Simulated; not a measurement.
# Mg2CdS: a trial structure relaxed, part 4 of 4

Aim: relax a trial structure of Mg2CdS and see where it ends.

DFT PBE, scalar-relativistic, plane waves, PAW.

### Step 5. The same system, input altered

File input.yaml:

```yaml
crystal:
  lattice:
    - [3.1922556084, 0.0, 0.0]
    - [-1.5961278042, 2.7645744523, 0.0]
    - [0.0, 0.0, 10.9076100417]
  atoms:
    - { symbol: Mg, position: [0.0, 0.0, 0.7776365373] }
    - { symbol: Mg, position: [0.0, 0.0, 0.2223634627] }
    - { symbol: Cd, position: [0.0, 0.0, 0.5] }
    - { symbol: S, position: [0.0, 0.0, 0.0] }
basis:
  ecutwfc: "120 eV"
kpoints:
  mp_grid: { grid: [18, 18, 4] }
hamiltonian:
  xc: pbe
scf:
  occupations: { method: gaussian, width: 0.1 }
  max_iter: 50
output:
  forces: true
  eigenvalues: true
  stress: true
```

On the command line:

```console
$ dft run input.yaml --threads 1 --pin off --max-ram 2560MiB --backend cpu --events-out ev --progress --plain --runs-dir out
```

Log, shortened:

```text
Warning: basis.ecutwfc = 120 eV is below the records' recommended 420 eV, and the density's cutoff is lower with it unless basis.ecutrho_ratio is high enough to keep the records' density cutoff: compare with a run at a higher cutoff
Warning: RAYON_NUM_THREADS=1 ignored (pool sized by the plan → 1); use --threads N
[...]
Pseudopotentials: kind: paw
Pseudopotential: Mg, paw, valence charge 10, recommended cutoff 420 eV (normal), Mg.paw
Pseudopotential: Cd, paw, valence charge 20, recommended cutoff 420 eV (normal), Cd.paw
[...]
E sigma→0 (E₀):  -12672.688917 eV
Entropy (-TS):   -0.017443 eV (-4.361 meV/atom)
Fermi energy:    6.894949 eV
[...]
--- Forces (eV/Å), atoms counted from 1 ---
  atom   1  Mg    -0.00000000     0.00000000     0.51660198
  atom   2  Mg    -0.00000000     0.00000000    -0.51660198
  atom   3  Cd     0.00000000    -0.00000000     0.00000000
  atom   4  S     -0.00000000    -0.00000000     0.00000000
[...]
--- Stress (GPa, compression-positive) ---
      -18.372016       0.000000       0.000000
       -0.000000     -18.372016       0.000000
        0.000000       0.000000      -2.862268
  P = ⅓ Tr σ = -13.2021 GPa (-132.021 kbar)
--- Band table (eV; the first three rows and the last of 111) ---
[...]
```

Wall time 5.9 s (1 thread of Arm Neoverse V1, shared host); peak memory 0.31 GiB.

### Step 6. A look at that input

The run converged and reported no error, with warnings (cutoff below recommended). Its log warns: «basis.ecutwfc = 120 eV is below the records' recommended 420 eV ...»

In the input, basis.ecutwfc is 120 eV. The basis cutoff is far too low: the plane waves can't represent the orbitals near the cores. The potentials' recommended cutoff is 420 eV.

To undo it: set basis.ecutwfc to 420.

```
    run     ending   energy change  pressure (GPa)  gap (eV)  force (eV/Å)  cycles     time
 step 4  converged               0             0.0      0.00          0.01       -  1.8 min
altered  converged  +82.72 eV/atom           -13.2      0.00          0.52      17    5.9 s
```

Changing the cutoff moves the energy by +82.72 eV/atom, and the pressure goes from 0.0 to -13.2 GPa and the largest force goes from 0.01 to 0.52 eV/Å. The lower cutoff gives the higher energy: the smaller basis describes the state less well. The log warns that the cutoff is under what these potentials recommend, so the shift is basis error.

### Step 7. Outcome

What follows sums up all 4 parts. Changes of volume or cell count from the first structure of part 1.

| quantity | value |
| --- | --- |
| symmetry at the end (tolerance 0.05 Å) | space group P6/mmm (No. 191) |
| conventional cell | a = 3.192 Å, b = 3.192 Å, c = 10.908 Å, α = 90.00°, β = 90.00°, γ = 120.00° |
| volume | 24.07 Å³/atom |
| energy over the elements | +0.14 eV/atom |
| gap on the mesh | none (metal) |

The space group P6/mmm (No. 191) is kept, and the volume per atom shrinks by 0.5 % from the first guess. The formation energy is positive, so the separate elements lie lower. No finished test with a distortion of lower symmetry is shown, so the end may be a saddle point. Spin polarisation is off in the runs that give these values; a magnetic solution could lie lower. Where forces pass 15 eV/Å atoms stand far too close, the PAW spheres overlap strongly and those numbers are rough.
